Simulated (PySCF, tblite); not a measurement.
**C₂H₉AsGeS: geometry, infrared bands and NMR shifts**

What infrared bands and NMR shifts should C₂H₉AsGeS (`C[S][Ge@H]([CH3])[AsH2]`) show?

Computed with tblite 0.8.0 and PySCF 2.14.0, with density-fitted response routines of our own, on a single molecule in the gas phase. Atoms are numbered from 0 throughout.

## 1. Starting geometry

14 atoms, charge 0, multiplicity 1; geometry from: force field or distance geometry start.

Bonds of the start (Å): C0–S1 1.83, S1–Ge2 2.21, Ge2–C3 1.95, Ge2–As4 2.40, C0–H5 1.11, C0–H6 1.10, C0–H7 1.11, Ge2–H8 1.55, C3–H9 1.11, C3–H10 1.12, C3–H11 1.10, As4–H12 1.56, As4–H13 1.56.

## 2. Optimising the geometry with GFN2-xTB

The job: settings as JSON, then the geometry in Å.

```
{"job": {"kind": "relax", "xc": "GFN2-xTB", "basis": "xTB"}, "charge": 0, "multiplicity": 1}
C      2.445800    -0.654100     0.783200
S      1.105900    -1.548900    -0.081600
Ge    -0.389100     0.043000     0.271700
C     -2.146200    -0.582400    -0.305700
As     0.179400     1.988200    -1.004900
H      2.144200    -0.458500     1.835800
H      3.359900    -1.264600     0.768500
H      2.648600     0.313500     0.271000
H     -0.442700     0.406500     1.775400
H     -2.903900     0.205000    -0.125700
H     -2.421800    -1.491500     0.289400
H     -2.115900    -0.851000    -1.373900
H     -0.223600     1.291100    -2.342200
H     -1.241200     2.603000    -0.828100
```

Started as:

```
$ OMP_NUM_THREADS=1 python probes_run.py task.json out
```

The driver reads the jobs from task.json and runs them one after another.

The log of the run:

```text
step      E/eV     max force
  0    -446.92691    1.196
  1    -447.00209    0.632
  2    -447.04799    0.511
  3    -447.06286    0.400
  4    -447.08466    0.403
  5    -447.09297    0.310
  6    -447.10044    0.178
  7    -447.10244    0.116
  8    -447.10412    0.114
  9    -447.10627    0.143
 10    -447.10934    0.146
 11    -447.11193    0.117
 12    -447.11343    0.075
 13    -447.11445    0.083
 14    -447.11569    0.118
 15    -447.11697    0.103
 16    -447.11788    0.069
 17    -447.11845    0.066
 18    -447.11905    0.074
 19    -447.11998    0.099
 20    -447.12121    0.094
 21    -447.12232    0.073
 22    -447.12301    0.057
 23    -447.12347    0.059
 24    -447.12395    0.074
 25    -447.12443    0.067
 26    -447.12479    0.044
 27    -447.12505    0.049
 28    -447.12527    0.050
 29    -447.12554    0.040
 30    -447.12584    0.049
 31    -447.12612    0.044
 32    -447.12636    0.041
 33    -447.12659    0.038
 34    -447.12685    0.051
 35    -447.12714    0.058
 36    -447.12741    0.042
 37    -447.12758    0.029
 38    -447.12768    0.022
 39    -447.12777    0.034
 40    -447.12789    0.039
 41    -447.12803    0.035
 42    -447.12818    0.032
 43    -447.12832    0.032
 44    -447.12846    0.039
 45    -447.12863    0.040
 46    -447.12878    0.039
 47    -447.12888    0.026
 48    -447.12894    0.018
 49    -447.12899    0.017
 50    -447.12904    0.022
 51    -447.12910    0.023
 52    -447.12917    0.022
 53    -447.12925    0.019
 54    -447.12932    0.018
 55    -447.12939    0.023
 56    -447.12948    0.028
 57    -447.12960    0.032
 58    -447.12975    0.044
 59    -447.12994    0.049
 60    -447.13016    0.044
 61    -447.13045    0.059
 62    -447.13077    0.070
 63    -447.13106    0.059
 64    -447.13126    0.038
 65    -447.13139    0.033
 66    -447.13149    0.037
 67    -447.13160    0.038
 68    -447.13172    0.029
 69    -447.13182    0.024
 70    -447.13192    0.031
 71    -447.13201    0.032
 72    -447.13212    0.030
 73    -447.13228    0.035
 74    -447.13265    0.048
 75    -447.13298    0.061
 76    -447.13337    0.060
 77    -447.13370    0.049
 78    -447.13390    0.027
 79    -447.13397    0.050
 80    -447.13416    0.048
 81    -447.13431    0.039
 82    -447.13450    0.053
 83    -447.13457    0.028
 84    -447.13463    0.024
 85    -447.13468    0.031
 86    -447.13472    0.028
 87    -447.13486    0.026
 88    -447.13495    0.029
 89    -447.13513    0.037
 90    -447.13522    0.069
 91    -447.13547    0.057
 92    -447.13566    0.049
 93    -447.13614    0.059
 94    -447.13631    0.036
 95    -447.13662    0.028
 96    -447.13692    0.077
 97    -447.13721    0.041
 98    -447.13733    0.031
 99    -447.13755    0.035
100    -447.13764    0.032
101    -447.13781    0.026
102    -447.13795    0.024
103    -447.13807    0.016
104    -447.13812    0.017
105    -447.13816    0.025
106    -447.13820    0.028
107    -447.13825    0.026
108    -447.13831    0.023
109    -447.13837    0.017
110    -447.13842    0.015
111    -447.13845    0.016
112    -447.13848    0.014
113    -447.13852    0.018
114    -447.13856    0.019
115    -447.13860    0.017
116    -447.13865    0.014
117    -447.13869    0.014
118    -447.13873    0.018
119    -447.13877    0.018
120    -447.13881    0.013
121    -447.13884    0.011
122    -447.13886    0.010
123    -447.13887    0.008
```

Step by step: (not every step is listed)

```
step  energy from step 0 (eV)  largest force (eV/Å)
   0                   0.0000                1.1962
   1                  -0.0752                0.6318
   2                  -0.1211                0.5108
   3                  -0.1359                0.4002
   4                  -0.1577                0.4029
   5                  -0.1661                0.3100
   6                  -0.1735                0.1783
   7                  -0.1755                0.1157
   8                  -0.1772                0.1138
  19                  -0.1931                0.0991
  30                  -0.1989                0.0488
  41                  -0.2011                0.0350
  52                  -0.2023                0.0218
  63                  -0.2041                0.0594
  74                  -0.2057                0.0475
  85                  -0.2078                0.0310
  96                  -0.2100                0.0774
 107                  -0.2113                0.0263
 118                  -0.2118                0.0177
 119                  -0.2119                0.0180
 120                  -0.2119                0.0128
 121                  -0.2119                0.0114
 122                  -0.2120                0.0099
 123                  -0.2120                0.0081
```

Distances of close pairs at the start and the end, largest changes first:

```
   bond  before (Å)  after (Å)  change (Å)
As4–H13       1.558      1.498      -0.060
As4–H12       1.561      1.504      -0.057
 Ge2–C3       1.952      1.993      +0.040
 C3–H10       1.121      1.085      -0.035
Ge2–As4       2.395      2.429      +0.034
 S1–Ge2       2.212      2.244      +0.032
  C0–H5       1.112      1.088      -0.025
  C0–H7       1.113      1.090      -0.023
```

The final coordinates are the input of the step that follows.

## 3. Infrared spectrum with GFN2-xTB

The job: settings as JSON, then the geometry in Å.

```
{"job": {"kind": "ir", "xc": "GFN2-xTB", "basis": "xTB"}, "charge": 0, "multiplicity": 1}
C      2.465845    -0.584168     0.565560
S      0.930364    -1.567088     0.629076
Ge    -0.572101     0.091190     0.456767
C     -2.204422    -0.695652    -0.372231
As     0.375898     2.049174    -0.624796
H      2.462694     0.169176     1.350172
H      3.283687    -1.279045     0.724321
H      2.564918    -0.115929    -0.414003
H     -0.963034     0.446332     1.912362
H     -3.028183     0.011795    -0.327335
H     -2.492377    -1.601977     0.151185
H     -2.017477    -0.946550    -1.413400
H      0.195158     1.395509    -1.966788
H     -1.001650     2.626759    -0.737860
```

The log of the run:

```text
mode    cm-1     km/mol
  1      21.8      4.94
  2      80.0      0.27
  3      90.3      1.96
  4      92.0      0.53
  5     112.1      4.18
  6     125.5      3.06
  7     159.5      0.60
  8     196.0      1.15
  9     234.1      1.05
 10     370.0     44.11
 11     549.1    158.40
 12     552.2     14.78
 13     590.8    106.52
 14     628.0     34.92
 15     686.5     37.87
 16     713.5      3.15
 17     759.0    151.15
 18     809.5    152.84
 19     941.4      0.39
 20     949.6      1.89
 21    1004.1    128.81
 22    1305.1      3.66
 23    1314.6      2.34
 24    1438.4      8.84
 25    1450.2      0.22
 26    1453.7      0.76
 27    1456.4     12.96
 28    1677.3    547.22
 29    1897.7    649.27
 30    1934.6    550.24
 31    2962.0     20.98
 32    2996.5      9.18
 33    3009.4     13.88
 34    3012.5     29.18
 35    3030.2     15.62
 36    3055.2      3.24
```

The strongest bands and the atoms that carry them (share of the mass-weighted mode):

```
cm⁻¹  km/mol                                 atoms
 549   158.4                     H8 43 %, H12 32 %
 591   106.5                     H8 71 %, H13 17 %
 759   151.2            H9 38 %, H10 37 %, C3 16 %
 810   152.8  H11 35 %, H8 21 %, C3 16 %, H10 13 %
1004   128.8                    H12 50 %, H13 49 %
1677   547.2                               H8 98 %
1898   649.3                              H12 97 %
1935   550.2                              H13 97 %
```

## 4. Nuclear shieldings: PBE0/pcSseg-1

Same as in step 3 but for these lines:

```diff
@@ -1,2 +1,2 @@
-{"job": {"kind": "ir", "xc": "GFN2-xTB", "basis": "xTB"}, "charge": 0, "multiplicity": 1}
+{"job": {"kind": "nmr", "xc": "PBE0", "basis": "pcSseg-1"}, "charge": 0, "multiplicity": 1}
 C      2.465845    -0.584168     0.565560
```

Level: GIAO PBE0/pcSseg-1 NMR shielding, non-relativistic, gas phase.

The log of the run:

```text
coarse grid: 53672 points
cycle   1  E = -4791.3875009036  dE = -1.369e+00  |g| = 1.125e+00  |ddm| = 3.459e+00
cycle   2  E = -4791.3471007750  dE =  4.040e-02  |g| = 1.080e+00  |ddm| = 1.187e+00
cycle   3  E = -4791.4707944791  dE = -1.237e-01  |g| = 1.666e-01  |ddm| = 8.568e-01
cycle   4  E = -4791.4755749637  dE = -4.780e-03  |g| = 3.906e-02  |ddm| = 1.960e-01
cycle   5  E = -4791.4758906660  dE = -3.157e-04  |g| = 6.331e-03  |ddm| = 4.735e-02
cycle   6  E = -4791.4758999057  dE = -9.240e-06  |g| = 2.271e-03  |ddm| = 1.040e-02
final grid: 108624 points
cycle   7  E = -4791.4758793458  dE =  7.399e-07  |g| = 3.000e-03  |ddm| = 6.275e-03
cycle   8  E = -4791.4758778453  dE =  1.500e-06  |g| = 3.996e-03  |ddm| = 6.970e-03
cycle   9  E = -4791.4758815369  dE = -3.692e-06  |g| = 1.769e-04  |ddm| = 3.841e-03
cycle  10  E = -4791.4758815442  dE = -7.300e-09  |g| = 3.605e-05  |ddm| = 2.101e-04
cycle  11  E = -4791.4758815445  dE = -3.292e-10  |g| = 5.164e-06  |ddm| = 3.701e-05
converged SCF energy = -4791.4758815445

GIAO shielding tensors (ppm)
atom      isotropic    diamagn.    paramagn.     s11        s22        s33       span
  0 C      169.303     250.784     -81.481    156.325    167.841    183.744     27.420
  1 S      683.073    1058.269    -375.196    575.854    639.715    833.650    257.796
  2 Ge    1312.000    2756.430   -1444.431   1164.288   1325.808   1445.903    281.615
  3 C      178.534     251.202     -72.668    167.662    174.572    193.367     25.705
  4 As    1961.070    2877.999    -916.930   1812.813   1988.127   2082.269    269.456
  5 H       29.583      30.262      -0.679     24.500     27.558     36.692     12.192
  6 H       29.658      28.513       1.145     23.419     26.438     39.118     15.699
  7 H       29.690      31.013      -1.322     23.496     29.789     35.785     12.289
  8 H       25.851      29.201      -3.349     19.258     20.976     37.320     18.062
  9 H       31.118      29.600       1.517     25.781     28.092     39.481     13.699
 10 H       30.829      29.735       1.094     25.060     28.133     39.294     14.234
 11 H       30.950      30.701       0.249     26.261     28.751     37.838     11.577
 12 H       29.861      30.194      -0.333     22.353     25.312     41.918     19.566
 13 H       30.070      29.983       0.087     22.350     24.957     42.904     20.555
```

Run time: 47 s. Hardware: 1 thread of Arm Neoverse V1, shared host; peak memory 0.9 GiB.

Shifts follow as δ = σ(reference) − σ, with reference shieldings (ppm) from runs at the same level and on the same kind of geometry: 1H TMS 31.72, 13C TMS 186.9, 33S CS2 504, 73Ge GeMe4 1331, 75As AsH3 1989. The references are single molecules in the gas phase. Shifts against hydride references such as AlH4− lie on their own scale. Atoms listed in one row are averaged.

```
       atoms                                 environment  σ (ppm)  δ (ppm)
          C0                   methyl carbon bonded to S    169.3     17.6
          C3                  methyl carbon bonded to Ge    178.5      8.4
          H8  hydrogen on a germanium bonded to C, As, S    25.85     5.87
  H5, H6, H7     hydrogen on a methyl carbon bonded to S    29.64     2.07
    H12, H13         hydrogen on an arsenic bonded to Ge    29.97     1.75
H9, H10, H11    hydrogen on a methyl carbon bonded to Ge    30.97     0.75
          S1                      sulfur bonded to C, Ge      683     -179
         Ge2             germanium bonded to C, As, S, H     1312       19
         As4                   arsenic bonded to Ge, 2 H     1961       28
```

The run also stored atomic charges by several schemes (e):

```
atoms  Mulliken    IAO  Hirshfeld  ESP fit
   C0     -0.39  -0.49      -0.12    -0.56
   S1     -0.24  -0.17      -0.12    -0.26
  Ge2      0.35   0.53       0.28     0.57
   C3     -0.53  -0.66      -0.20    -0.81
  As4     -0.26  -0.03       0.05    -0.21
```

Mayer bond orders: C0–S1 0.98, S1–Ge2 1.00, Ge2–C3 1.00, Ge2–As4 0.95.

## 5. What came out

```
                                                              quantity                       value
                             strongest single infrared mode (GFN2-xTB)       1898 cm⁻¹, 649 km/mol
                                          zero-point energy (GFN2-xTB)               59.6 kcal/mol
                                13C shifts against TMS (PBE0/pcSseg-1)               17.6, 8.4 ppm
1H shifts against TMS (PBE0/pcSseg-1, means over atoms taken as alike)  5.87, 2.07, 1.75, 0.75 ppm
                                33S shifts against CS2 (PBE0/pcSseg-1)                    -179 ppm
                             73Ge shifts against GeMe4 (PBE0/pcSseg-1)                      19 ppm
                              75As shifts against AsH3 (PBE0/pcSseg-1)                      28 ppm
```

What this shows: Over 123 steps the energy fell by 0.212 eV; of the close pairs, As4–H13 changed most, 1.558 to 1.498 Å. No mode is imaginary among the 36: a minimum at this level. The strongest single mode, at 1898 cm⁻¹, moves mainly H12. Unscaled tight-binding wavenumbers are off by several per cent, some by more. Its intensities can rank the bands wrongly. Spin-orbit coupling is left out, which matters for shieldings and couplings at and beside the heavy atoms.
